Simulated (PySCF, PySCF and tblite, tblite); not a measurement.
# C₄H₁₃FS₃Si₃: conformers and averaged spectra

Aim: find the conformers of C₄H₁₃FS₃Si₃ (`C[Si]1(C)S[SiH](F)S[Si](C)(C)S1`), weigh them, and average their properties.

Programs: PySCF 2.14.0 with density-fitted response routines of our own, and tblite 0.8.0. All values are computed, except where a source is named. Atoms count from 0 throughout.

### Step 1. The molecule as given

24 atoms, charge 0, multiplicity 1; geometry from: MMFF94s geometry.

Bonds of the start (Å): C0–H11 1.10, C0–H12 1.11, C0–H13 1.09, C0–Si1 1.83, C2–H14 1.11, C2–H15 1.09, C2–H16 1.09, C8–H18 1.09, C8–H19 1.10, C8–H20 1.10, C9–H21 1.10, C9–H22 1.11, C9–H23 1.10, S3–Si4 2.10, S6–Si7 2.12, Si1–C2 1.87, Si1–S10 2.13, Si1–S3 2.12, Si4–F5 1.59, Si4–H17 1.48, Si4–S6 2.12, Si7–C8 1.85, Si7–C9 1.86, Si7–S10 2.14.

### Step 2. GFN2-xTB relaxation, conformer 1

The job: settings as JSON, then the geometry in Å.

```
{"job": {"xc": "GFN2-xTB", "basis": "xTB", "kind": "relax"}, "charge": 0, "multiplicity": 1}
C     -2.511200     0.551800    -0.994300
Si    -1.591700    -0.652700     0.032400
C     -2.596200    -2.223300     0.188300
S     -1.255100     0.007600     2.017600
Si    -0.361400     1.883600     1.693200
F      0.610900     2.191500     2.915400
S      0.766600     2.111200    -0.092300
Si     1.667400     0.195700    -0.183500
C      2.474400    -0.358400     1.380500
C      2.960900     0.301900    -1.518900
S      0.239400    -1.242400    -0.879800
H     -2.832700     0.092200    -1.936700
H     -3.435200     0.888800    -0.474100
H     -1.938100     1.445100    -1.251900
H     -3.572000    -2.005100     0.663900
H     -2.808900    -2.644100    -0.791000
H     -2.087500    -2.975300     0.784100
H     -1.438700     2.895100     1.667500
H      3.082800    -1.242100     1.211800
H      3.138000     0.423500     1.778800
H      1.755000    -0.605300     2.172700
H      2.528600     0.607500    -2.479600
H      3.739900     1.042800    -1.243300
H      3.453100    -0.669900    -1.667700
```

On the command line:

```
> OMP_NUM_THREADS=1 python ens_run.py task.json out
```

One launch serves the whole session.

The program printed:

```text
step      E/eV     max force
  0    -953.57715    2.102
  1    -953.73964    0.671
  2    -953.78308    0.426
  3    -953.80233    0.344
  4    -953.81923    0.287
  5    -953.83047    0.236
  6    -953.84102    0.251
  7    -953.85126    0.272
  8    -953.86013    0.216
  9    -953.86649    0.236
 10    -953.87114    0.177
 11    -953.87506    0.121
 12    -953.87875    0.110
 13    -953.88196    0.130
 14    -953.88434    0.116
 15    -953.88628    0.092
 16    -953.88834    0.089
 17    -953.89056    0.119
 18    -953.89230    0.095
 19    -953.89317    0.065
 20    -953.89366    0.051
 21    -953.89426    0.064
 22    -953.89522    0.095
 23    -953.89646    0.101
 24    -953.89755    0.089
 25    -953.89819    0.053
 26    -953.89854    0.035
 27    -953.89854    0.035
 28    -953.89869    0.030
 29    -953.89905    0.037
 30    -953.89917    0.041
 31    -953.89946    0.037
 32    -953.89961    0.027
 33    -953.89976    0.023
 34    -953.89990    0.035
 35    -953.90010    0.036
 36    -953.90027    0.031
 37    -953.90041    0.023
 38    -953.90055    0.027
 39    -953.90072    0.031
 40    -953.90091    0.028
 41    -953.90109    0.031
 42    -953.90124    0.032
 43    -953.90139    0.027
 44    -953.90157    0.033
 45    -953.90176    0.035
 46    -953.90194    0.043
 47    -953.90213    0.040
 48    -953.90232    0.029
 49    -953.90246    0.031
 50    -953.90257    0.024
 51    -953.90264    0.020
 52    -953.90272    0.023
 53    -953.90281    0.021
 54    -953.90288    0.019
 55    -953.90294    0.015
 56    -953.90299    0.017
 57    -953.90304    0.020
 58    -953.90308    0.015
 59    -953.90311    0.012
 60    -953.90313    0.014
 61    -953.90317    0.015
 62    -953.90322    0.018
 63    -953.90326    0.018
 64    -953.90329    0.015
 65    -953.90331    0.012
 66    -953.90333    0.015
 67    -953.90337    0.015
 68    -953.90341    0.013
 69    -953.90344    0.011
 70    -953.90346    0.012
 71    -953.90349    0.015
 72    -953.90352    0.017
 73    -953.90356    0.016
 74    -953.90359    0.011
 75    -953.90361    0.010
 76    -953.90363    0.011
 77    -953.90366    0.013
 78    -953.90369    0.014
 79    -953.90372    0.014
 80    -953.90375    0.015
 81    -953.90379    0.017
 82    -953.90382    0.017
 83    -953.90386    0.017
 84    -953.90390    0.020
 85    -953.90395    0.018
 86    -953.90400    0.017
 87    -953.90405    0.015
 88    -953.90408    0.013
 89    -953.90411    0.012
 90    -953.90414    0.014
 91    -953.90419    0.016
 92    -953.90423    0.012
 93    -953.90426    0.009
 94    -953.90427    0.009
 95    -953.90428    0.007
 96    -953.90429    0.006
 97    -953.90430    0.006
 98    -953.90432    0.008
 99    -953.90433    0.011
100    -953.90434    0.010
101    -953.90435    0.006
102    -953.90436    0.005
103    -953.90436    0.005
104    -953.90437    0.008
105    -953.90438    0.009
106    -953.90439    0.007
107    -953.90440    0.007
108    -953.90441    0.005
109    -953.90442    0.005
110    -953.90442    0.004
111    -953.90442    0.004
112    -953.90443    0.004
113    -953.90443    0.005
114    -953.90444    0.006
115    -953.90445    0.006
116    -953.90446    0.007
117    -953.90447    0.008
118    -953.90448    0.005
119    -953.90449    0.005
120    -953.90450    0.006
121    -953.90450    0.006
122    -953.90451    0.006
123    -953.90452    0.004
124    -953.90452    0.004
125    -953.90453    0.007
126    -953.90453    0.008
127    -953.90454    0.008
128    -953.90455    0.005
129    -953.90455    0.006
130    -953.90456    0.006
131    -953.90457    0.010
132    -953.90458    0.012
133    -953.90459    0.011
134    -953.90460    0.006
135    -953.90461    0.005
136    -953.90461    0.005
137    -953.90461    0.004
```

Run time: 2.9 s. Hardware: 1 thread of Intel Xeon 6975P-C, shared host.

The energy fell by 0.327 eV, and the atoms moved 0.14 Å (root mean square).

### Step 3. GFN2-xTB relaxation, conformer 2

The job: settings as JSON, then the geometry in Å.

```
{"job": {"xc": "GFN2-xTB", "basis": "xTB", "kind": "relax"}, "charge": 0, "multiplicity": 1}
C      1.894900    -0.822400    -1.796000
Si     1.553100    -0.262700    -0.058600
C      3.156400     0.255400     0.755400
S      0.773400    -1.935900     0.993300
Si    -0.186900    -0.879800     2.561500
F      0.713400     0.338000     3.053700
S     -2.089200    -0.200000     1.933000
Si    -1.665200     0.566300     0.003000
C     -2.871100     1.963400    -0.268900
C     -1.976500    -0.725300    -1.292500
S      0.262000     1.421900    -0.147800
H      2.315000    -0.010600    -2.386400
H      2.587600    -1.654100    -1.804900
H      0.973600    -1.146900    -2.297500
H      3.853200    -0.564600     0.804500
H      3.621700     1.064700     0.195700
H      2.990700     0.627200     1.774700
H     -0.382500    -1.814700     3.688900
H     -2.745400     2.754800     0.487200
H     -2.729800     2.418700    -1.251400
H     -3.912800     1.617500    -0.205700
H     -1.397200    -1.636000    -1.135800
H     -3.022700    -1.003600    -1.304400
H     -1.727600    -0.351700    -2.293400
```

The program printed:

```text
step      E/eV     max force
  0    -953.55920    1.502
  1    -953.67978    0.685
  2    -953.73045    0.383
  3    -953.74831    0.400
  4    -953.76697    0.225
  5    -953.77660    0.228
  6    -953.79085    0.286
  7    -953.80298    0.270
  8    -953.81213    0.245
  9    -953.81692    0.212
 10    -953.81998    0.128
 11    -953.82278    0.114
 12    -953.82575    0.116
 13    -953.82838    0.141
 14    -953.83031    0.102
 15    -953.83189    0.103
 16    -953.83362    0.095
 17    -953.83552    0.119
 18    -953.83705    0.089
 19    -953.83792    0.072
 20    -953.83853    0.070
 21    -953.83933    0.077
 22    -953.84052    0.102
 23    -953.84197    0.122
 24    -953.84325    0.102
 25    -953.84414    0.067
 26    -953.84487    0.062
 27    -953.84566    0.074
 28    -953.84653    0.084
 29    -953.84748    0.084
 30    -953.84856    0.097
 31    -953.84965    0.094
 32    -953.85053    0.080
 33    -953.85122    0.076
 34    -953.85185    0.064
 35    -953.85258    0.081
 36    -953.85334    0.071
 37    -953.85392    0.061
 38    -953.85433    0.054
 39    -953.85468    0.045
 40    -953.85506    0.055
 41    -953.85541    0.040
 42    -953.85541    0.040
 43    -953.85555    0.029
 44    -953.85585    0.033
 45    -953.85597    0.034
 46    -953.85626    0.032
 47    -953.85644    0.035
 48    -953.85665    0.034
 49    -953.85683    0.040
 50    -953.85705    0.041
 51    -953.85726    0.035
 52    -953.85746    0.032
 53    -953.85767    0.036
 54    -953.85795    0.052
 55    -953.85826    0.050
 56    -953.85854    0.044
 57    -953.85872    0.030
 58    -953.85887    0.029
 59    -953.85904    0.037
 60    -953.85924    0.038
 61    -953.85942    0.036
 62    -953.85953    0.022
 63    -953.85961    0.021
 64    -953.85967    0.021
 65    -953.85974    0.028
 66    -953.85983    0.028
 67    -953.85994    0.027
 68    -953.86009    0.032
 69    -953.86026    0.031
 70    -953.86043    0.028
 71    -953.86060    0.032
 72    -953.86079    0.031
 73    -953.86101    0.043
 74    -953.86122    0.037
 75    -953.86139    0.031
 76    -953.86155    0.030
 77    -953.86177    0.034
 78    -953.86211    0.048
 79    -953.86249    0.050
 80    -953.86277    0.032
 81    -953.86295    0.032
 82    -953.86314    0.035
 83    -953.86337    0.041
 84    -953.86366    0.040
 85    -953.86397    0.033
 86    -953.86421    0.033
 87    -953.86438    0.031
 88    -953.86451    0.028
 89    -953.86460    0.023
 90    -953.86467    0.020
 91    -953.86475    0.022
 92    -953.86484    0.034
 93    -953.86496    0.034
 94    -953.86508    0.022
 95    -953.86518    0.017
 96    -953.86528    0.023
 97    -953.86539    0.033
 98    -953.86552    0.034
 99    -953.86565    0.026
100    -953.86575    0.027
101    -953.86582    0.024
102    -953.86588    0.017
103    -953.86595    0.017
104    -953.86599    0.015
105    -953.86605    0.016
106    -953.86611    0.016
107    -953.86619    0.017
108    -953.86630    0.020
109    -953.86641    0.020
110    -953.86649    0.017
111    -953.86653    0.012
112    -953.86655    0.014
113    -953.86657    0.012
114    -953.86660    0.009
115    -953.86662    0.009
116    -953.86663    0.009
117    -953.86666    0.011
118    -953.86668    0.013
119    -953.86671    0.009
120    -953.86673    0.009
121    -953.86674    0.009
122    -953.86676    0.013
123    -953.86679    0.015
124    -953.86681    0.010
125    -953.86683    0.009
126    -953.86684    0.007
127    -953.86685    0.007
128    -953.86685    0.008
129    -953.86686    0.009
130    -953.86687    0.008
131    -953.86688    0.007
132    -953.86689    0.007
133    -953.86690    0.007
134    -953.86690    0.006
135    -953.86691    0.006
136    -953.86692    0.007
137    -953.86692    0.007
138    -953.86693    0.009
139    -953.86694    0.007
140    -953.86695    0.007
141    -953.86695    0.005
142    -953.86696    0.004
```

It took 3.2 s on 1 thread of Intel Xeon 6975P-C, shared host.

The energy fell by 0.308 eV, and the atoms moved 0.33 Å (root mean square).

### Step 4. GFN2-xTB relaxation, conformer 3

The job: settings as JSON, then the geometry in Å.

```
{"job": {"xc": "GFN2-xTB", "basis": "xTB", "kind": "relax"}, "charge": 0, "multiplicity": 1}
C      3.078700    -1.063600    -0.138200
Si     1.575000     0.028400     0.079100
C      2.028600     1.788600    -0.266200
S      0.958300    -0.085300     2.111600
Si    -0.184000    -1.870000     1.947900
F     -0.297600    -2.530700     3.392600
S     -2.138200    -1.381900     1.287000
Si    -1.716800    -0.094800    -0.347300
C     -1.791900     1.670200     0.169200
C     -3.074200    -0.414300    -1.604100
S      0.102800    -0.591700    -1.327300
H      3.462500    -0.978100    -1.152500
H      3.865900    -0.775700     0.563000
H      2.840400    -2.115800     0.036500
H      1.160700     2.468600    -0.129700
H      2.817600     2.139700     0.403600
H      2.370600     1.911900    -1.296900
H      0.463700    -2.853400     1.038500
H     -2.810800     1.943600     0.491700
H     -1.125300     1.904700     1.009200
H     -1.535300     2.344600    -0.656200
H     -3.072800    -1.454500    -1.936000
H     -4.049500    -0.182400    -1.175300
H     -2.940100     0.211700    -2.492500
```

The program printed:

```text
step      E/eV     max force
  0    -953.55998    1.836
  1    -953.68057    0.660
  2    -953.72225    0.325
  3    -953.73862    0.264
  4    -953.75238    0.188
  5    -953.76237    0.250
  6    -953.77347    0.305
  7    -953.78498    0.281
  8    -953.79462    0.231
  9    -953.80085    0.239
 10    -953.80500    0.166
 11    -953.80854    0.132
 12    -953.81201    0.115
 13    -953.81509    0.142
 14    -953.81745    0.128
 15    -953.81943    0.094
 16    -953.82154    0.092
 17    -953.82386    0.095
 18    -953.82577    0.085
 19    -953.82684    0.066
 20    -953.82749    0.061
 21    -953.82831    0.071
 22    -953.82969    0.104
 23    -953.83180    0.151
 24    -953.83436    0.169
 25    -953.83649    0.125
 26    -953.83783    0.072
 27    -953.83888    0.065
 28    -953.83981    0.080
 29    -953.84071    0.086
 30    -953.84183    0.099
 31    -953.84326    0.112
 32    -953.84485    0.098
 33    -953.84621    0.071
 34    -953.84721    0.063
 35    -953.84809    0.069
 36    -953.84903    0.077
 37    -953.84985    0.057
 38    -953.85040    0.050
 39    -953.85083    0.042
 40    -953.85134    0.061
 41    -953.85199    0.076
 42    -953.85260    0.064
 43    -953.85304    0.048
 44    -953.85339    0.047
 45    -953.85378    0.047
 46    -953.85426    0.062
 47    -953.85473    0.056
 48    -953.85512    0.041
 49    -953.85545    0.052
 50    -953.85573    0.062
 51    -953.85603    0.051
 52    -953.85640    0.048
 53    -953.85685    0.062
 54    -953.85728    0.071
 55    -953.85767    0.049
 56    -953.85788    0.024
 57    -953.85788    0.024
 58    -953.85794    0.019
 59    -953.85806    0.024
 60    -953.85811    0.024
 61    -953.85820    0.022
 62    -953.85825    0.018
 63    -953.85832    0.019
 64    -953.85840    0.021
 65    -953.85849    0.026
 66    -953.85855    0.021
 67    -953.85861    0.020
 68    -953.85866    0.021
 69    -953.85874    0.019
 70    -953.85883    0.024
 71    -953.85890    0.017
 72    -953.85895    0.019
 73    -953.85898    0.016
 74    -953.85902    0.015
 75    -953.85907    0.018
 76    -953.85911    0.019
 77    -953.85915    0.016
 78    -953.85919    0.019
 79    -953.85926    0.021
 80    -953.85933    0.025
 81    -953.85940    0.023
 82    -953.85945    0.019
 83    -953.85950    0.020
 84    -953.85955    0.022
 85    -953.85961    0.025
 86    -953.85966    0.021
 87    -953.85971    0.027
 88    -953.85976    0.026
 89    -953.85980    0.017
 90    -953.85984    0.018
 91    -953.85988    0.016
 92    -953.85994    0.023
 93    -953.86002    0.026
 94    -953.86009    0.020
 95    -953.86013    0.016
 96    -953.86017    0.015
 97    -953.86022    0.020
 98    -953.86028    0.024
 99    -953.86034    0.021
100    -953.86039    0.016
101    -953.86042    0.016
102    -953.86047    0.018
103    -953.86052    0.016
104    -953.86057    0.016
105    -953.86062    0.015
106    -953.86067    0.016
107    -953.86074    0.020
108    -953.86082    0.020
109    -953.86090    0.021
110    -953.86098    0.022
111    -953.86106    0.026
112    -953.86113    0.024
113    -953.86118    0.013
114    -953.86122    0.016
115    -953.86126    0.017
116    -953.86132    0.024
117    -953.86138    0.023
118    -953.86143    0.014
119    -953.86146    0.012
120    -953.86148    0.014
121    -953.86150    0.016
122    -953.86153    0.013
123    -953.86155    0.013
124    -953.86156    0.011
125    -953.86158    0.012
126    -953.86160    0.011
127    -953.86161    0.007
128    -953.86161    0.006
129    -953.86162    0.006
130    -953.86162    0.008
131    -953.86163    0.007
132    -953.86164    0.006
133    -953.86165    0.005
134    -953.86165    0.006
135    -953.86166    0.008
136    -953.86167    0.013
137    -953.86170    0.015
138    -953.86172    0.012
139    -953.86173    0.009
140    -953.86175    0.008
141    -953.86176    0.008
142    -953.86177    0.008
143    -953.86178    0.007
144    -953.86178    0.005
145    -953.86179    0.006
146    -953.86179    0.007
147    -953.86180    0.010
148    -953.86182    0.010
149    -953.86183    0.006
150    -953.86183    0.005
151    -953.86184    0.005
152    -953.86184    0.007
153    -953.86185    0.009
154    -953.86186    0.010
155    -953.86187    0.008
156    -953.86188    0.004
157    -953.86188    0.004
```

Run time: 3.4 s. Hardware: 1 thread of Intel Xeon 6975P-C, shared host.

Gain 0.302 eV; displacement 0.26 Å root mean square.

### Step 5. GFN2-xTB relaxation, conformer 4

The job: settings as JSON, then the geometry in Å.

```
{"job": {"xc": "GFN2-xTB", "basis": "xTB", "kind": "relax"}, "charge": 0, "multiplicity": 1}
C      3.204800     1.345500    -0.578700
Si     1.700300     0.319100    -0.099900
C      1.629100     0.306900     1.756000
S      2.061300    -1.588500    -0.945300
Si     0.289500    -2.567400    -0.331200
F      0.012800    -2.339000     1.215400
S     -1.344400    -1.901300    -1.492600
Si    -1.605300     0.019100    -0.623300
C     -2.103500    -0.030100     1.149600
C     -3.035500     0.783700    -1.582500
S      0.047200     1.278100    -1.004100
H      3.095600     2.367100    -0.196300
H      4.109800     0.922900    -0.153300
H      3.309000     1.397600    -1.668400
H      1.485500     1.335700     2.140100
H      0.803300    -0.291500     2.167700
H      2.550100    -0.075400     2.185500
H      0.458100    -4.023600    -0.569000
H     -3.042800    -0.581500     1.282200
H     -1.364400    -0.488000     1.809200
H     -2.287900     0.992000     1.531000
H     -3.945000     0.194900    -1.467800
H     -3.232500     1.804500    -1.212300
H     -2.807100     0.838900    -2.655800
```

The program printed:

```text
step      E/eV     max force
  0    -953.49706    1.897
  1    -953.66887    0.727
  2    -953.71973    0.393
  3    -953.73899    0.387
  4    -953.76219    0.271
  5    -953.77635    0.270
  6    -953.79187    0.351
  7    -953.80497    0.329
  8    -953.81586    0.248
  9    -953.82300    0.267
 10    -953.82800    0.184
 11    -953.83182    0.101
 12    -953.83521    0.109
 13    -953.83835    0.123
 14    -953.84084    0.108
 15    -953.84297    0.107
 16    -953.84534    0.098
 17    -953.84813    0.115
 18    -953.85055    0.105
 19    -953.85185    0.054
 20    -953.85250    0.048
 21    -953.85321    0.065
 22    -953.85430    0.091
 23    -953.85561    0.089
 24    -953.85669    0.072
 25    -953.85737    0.047
 26    -953.85791    0.048
 27    -953.85858    0.058
 28    -953.85936    0.083
 29    -953.86017    0.080
 30    -953.86096    0.066
 31    -953.86177    0.076
 32    -953.86254    0.060
 33    -953.86319    0.072
 34    -953.86371    0.060
 35    -953.86419    0.061
 36    -953.86467    0.061
 37    -953.86505    0.036
 38    -953.86505    0.036
 39    -953.86519    0.025
 40    -953.86548    0.026
 41    -953.86556    0.027
 42    -953.86575    0.027
 43    -953.86586    0.022
 44    -953.86602    0.028
 45    -953.86618    0.033
 46    -953.86637    0.038
 47    -953.86655    0.035
 48    -953.86669    0.024
 49    -953.86681    0.028
 50    -953.86692    0.022
 51    -953.86703    0.027
 52    -953.86714    0.027
 53    -953.86724    0.030
 54    -953.86735    0.031
 55    -953.86745    0.022
 56    -953.86754    0.025
 57    -953.86764    0.024
 58    -953.86774    0.032
 59    -953.86786    0.031
 60    -953.86795    0.022
 61    -953.86803    0.026
 62    -953.86810    0.025
 63    -953.86819    0.026
 64    -953.86828    0.022
 65    -953.86838    0.017
 66    -953.86850    0.023
 67    -953.86866    0.029
 68    -953.86887    0.034
 69    -953.86905    0.030
 70    -953.86916    0.026
 71    -953.86923    0.018
 72    -953.86928    0.024
 73    -953.86937    0.026
 74    -953.86947    0.023
 75    -953.86955    0.023
 76    -953.86961    0.019
 77    -953.86965    0.017
 78    -953.86969    0.015
 79    -953.86973    0.011
 80    -953.86976    0.012
 81    -953.86977    0.010
 82    -953.86978    0.008
 83    -953.86980    0.010
 84    -953.86983    0.010
 85    -953.86984    0.006
 86    -953.86985    0.004
```

Wall time 1.9 s (1 thread of Intel Xeon 6975P-C, shared host).

Relaxing gained 0.373 eV and moved the atoms by 0.16 Å on average (rms).

(Continued in part 2 of 4.)
